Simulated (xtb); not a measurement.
# BPH3Cl3 (SMILES P->B(Cl)(Cl)Cl): GFN2-xTB (ALPB toluene, surface grid tight)

Wanted: a structure relaxation of BPH3Cl3. 

Program for the calculation: xtb 6.7.1 later snapshot.

1 further run of the same task is left out (set aside as unsound or not needed).

### 1 The system as given

The species is BPH3Cl3 (8 atoms), meant as a singlet with charge 0. As SMILES, `P->B(Cl)(Cl)Cl`. The shape was relaxed beforehand at GFN2-xTB. The run starts from this shape.

Bond lengths: B1–P2 2.004 Å, B1–Cl6 1.812 Å, B1–Cl7 1.812 Å, B1–Cl8 1.841 Å, P2–H3 1.381 Å, P2–H4 1.374 Å, P2–H5 1.373 Å. Some angles: P2–B1–Cl6 106.8°, P2–B1–Cl7 106.6°, P2–B1–Cl8 96.8°, Cl6–B1–Cl7 115.5°, Cl6–B1–Cl8 114.4°, Cl7–B1–Cl8 114.4°, B1–P2–H3 123.3°, B1–P2–H4 113.2°, B1–P2–H5 113.1°, H3–P2–H4 101.5°.

### 2 A geometry optimisation at GFN2-xTB (ALPB toluene, surface grid tight)

The input, detailed.inp:

```
$chrg 0
$spin 0
$gbsa
   gbsagrid=tight
$end
```

The input, geom.xyz:

```xyz
8
start
B      0.03056300     0.05865800    -1.07362900
P      0.02563100     0.02806300     0.92984400
H      0.64359800     0.99008300     1.70440700
H      0.55334400    -1.12598200     1.45554000
H     -1.23940300     0.01871700     1.46469200
Cl     1.76135100    -0.06358800    -1.59435100
Cl    -0.82738600     1.57585500    -1.56980000
Cl    -0.94770800    -1.48179700    -1.31669300
```

Launch:

```sh
$ xtb geom.xyz --alpb toluene --input detailed.inp -o -P 1 > geom.out 2> xtb.err
```

Output:

```text
* xtb version 6.7.1
[...]
      * Solvation model:               ALPB
        Solvent                        toluene
[...]
        Solvent mass                       7.8110E+01 g/mol
[...]
          :  # basis functions                  47          :
[...]
          :  # electrons                        32          :
[...]
          :  Hamiltonian                  GFN2-xTB          :
[...]
          :  net charge                          0          :
          :  unpaired electrons                  0          :
[...]
   *** convergence criteria satisfied after 15 iterations ***
[...]
   *** GEOMETRY OPTIMIZATION CONVERGED AFTER 10 ITERATIONS ***
[...]
   *** convergence criteria satisfied after 3 iterations ***
[...]
         ::                     SUMMARY                     ::
         :::::::::::::::::::::::::::::::::::::::::::::::::::::
         :: total energy             -19.019897994928 Eh    ::
         :: w/o Gsasa/hb/shift       -19.012215545480 Eh    ::
         :: gradient norm              0.000133559654 Eh/a0 ::
         :: HOMO-LUMO gap              5.433164647775 eV    ::
         ::.................................................::
         :: SCC energy               -19.065028745465 Eh    ::
         :: -> isotropic ES            0.083558791285 Eh    ::
         :: -> anisotropic ES         -0.006490531810 Eh    ::
         :: -> anisotropic XC         -0.000267457453 Eh    ::
         :: -> dispersion             -0.007676212072 Eh    ::
         :: -> Gsolv                  -0.019599700310 Eh    ::
         ::    -> Gelec               -0.011917250863 Eh    ::
         ::    -> Gsasa               -0.009890592586 Eh    ::
         ::    -> Ghb                  0.000000000000 Eh    ::
         ::    -> Gshift               0.002208143139 Eh    ::
[...]
        16        2.0000           -0.4198970             -11.4260 (HOMO)
        17                         -0.2202319              -5.9928 (LUMO)
[...]
     #   Z          covCN         q      C6AA      α(0)
     1   5          3.394     0.450    15.059     6.468
     2  15          4.283     0.136   154.335    22.316
     3   1          0.978     0.128     1.545     1.942
     4   1          0.978     0.128     1.544     1.942
     5   1          0.978     0.128     1.544     1.942
     6  17          1.040    -0.323   109.571    16.014
     7  17          1.040    -0.323   109.570    16.014
     8  17          1.040    -0.323   109.567    16.014
[...]
     #   Z sym  total        # sym  WBO       # sym  WBO       # sym  WBO
 ---------------------------------------------------------------------------
     1   5      3.438 --     8      0.868     7      0.868     6      0.868
                             2      0.751
     2  15      3.749 --     3      0.915     4      0.915     5      0.915
                             1      0.751
     3   1      0.984 --     2      0.915
     4   1      0.984 --     2      0.915
     5   1      0.984 --     2      0.915
     6  17      1.017 --     1      0.868
     7  17      1.017 --     1      0.868
     8  17      1.017 --     1      0.868
 ---------------------------------------------------------------------------
[...]
molecular dipole:
                 x           y           z       tot (Debye)
 q only:        0.011      -0.021       3.286
   full:        0.009      -0.018       2.815       7.155
molecular quadrupole (traceless):
[...]
          | TOTAL ENERGY              -19.019897994928 Eh   |
          | GRADIENT NORM               0.000133559654 Eh/α |
          | HOMO-LUMO GAP               5.433164647775 eV   |
           -------------------------------------------------
[...]
```

Standard error:

```text
normal termination of xtb
```

Run time: 0.086 s. Hardware: 1 thread of Arm Neoverse V2, shared host.

Steps, from the record of the run:

```
step  energy from the first frame kept (eV)
   0                                 0.0000
   1                                -0.0172
   2                                -0.0245
   3                                -0.0276
   4                                -0.0302
   5                                -0.0311
   6                                -0.0319
   7                                -0.0326
   8                                -0.0329
   9                                -0.0329
```

After the run. Bond lengths: B1–P2 1.983 Å, B1–Cl6 1.837 Å, B1–Cl7 1.837 Å, B1–Cl8 1.837 Å, P2–H3 1.372 Å, P2–H4 1.372 Å, P2–H5 1.372 Å. Some angles: P2–B1–Cl6 105.8°, P2–B1–Cl7 105.8°, P2–B1–Cl8 105.8°, Cl6–B1–Cl7 112.9°, Cl6–B1–Cl8 112.9°, Cl7–B1–Cl8 112.9°, B1–P2–H3 114.9°, B1–P2–H4 114.9°, B1–P2–H5 114.9°, H3–P2–H4 103.5°.

### 3 Summary of results

At GFN2-xTB (ALPB toluene, surface grid tight):

```
                      quantity          value
       total energy at the end   -19.01990 Eh
                 dipole moment         7.16 D
                   HOMO energy      -11.43 eV
                   LUMO energy       -5.99 eV
                 HOMO–LUMO gap        5.43 eV
             dispersion energy  -20.15 kJ/mol
    solvent term in the energy   -51.5 kJ/mol
mean polarisability (D4 model)     82.7 bohr³
```

At the final geometry: Bond lengths: B1–P2 1.983 Å, B1–Cl6 1.837 Å, B1–Cl7 1.837 Å, B1–Cl8 1.837 Å, P2–H3 1.372 Å, P2–H4 1.372 Å, P2–H5 1.372 Å. Some angles: P2–B1–Cl6 105.8°, P2–B1–Cl7 105.8°, P2–B1–Cl8 105.8°, Cl6–B1–Cl7 112.9°, Cl6–B1–Cl8 112.9°, Cl7–B1–Cl8 112.9°, B1–P2–H3 114.9°, B1–P2–H4 114.9°, B1–P2–H5 114.9°, H3–P2–H4 103.5°. The optimisation took 10 steps and changed the energy by -0.033 eV. Mulliken charges run from -0.32 on Cl6 to +0.45 on B1.
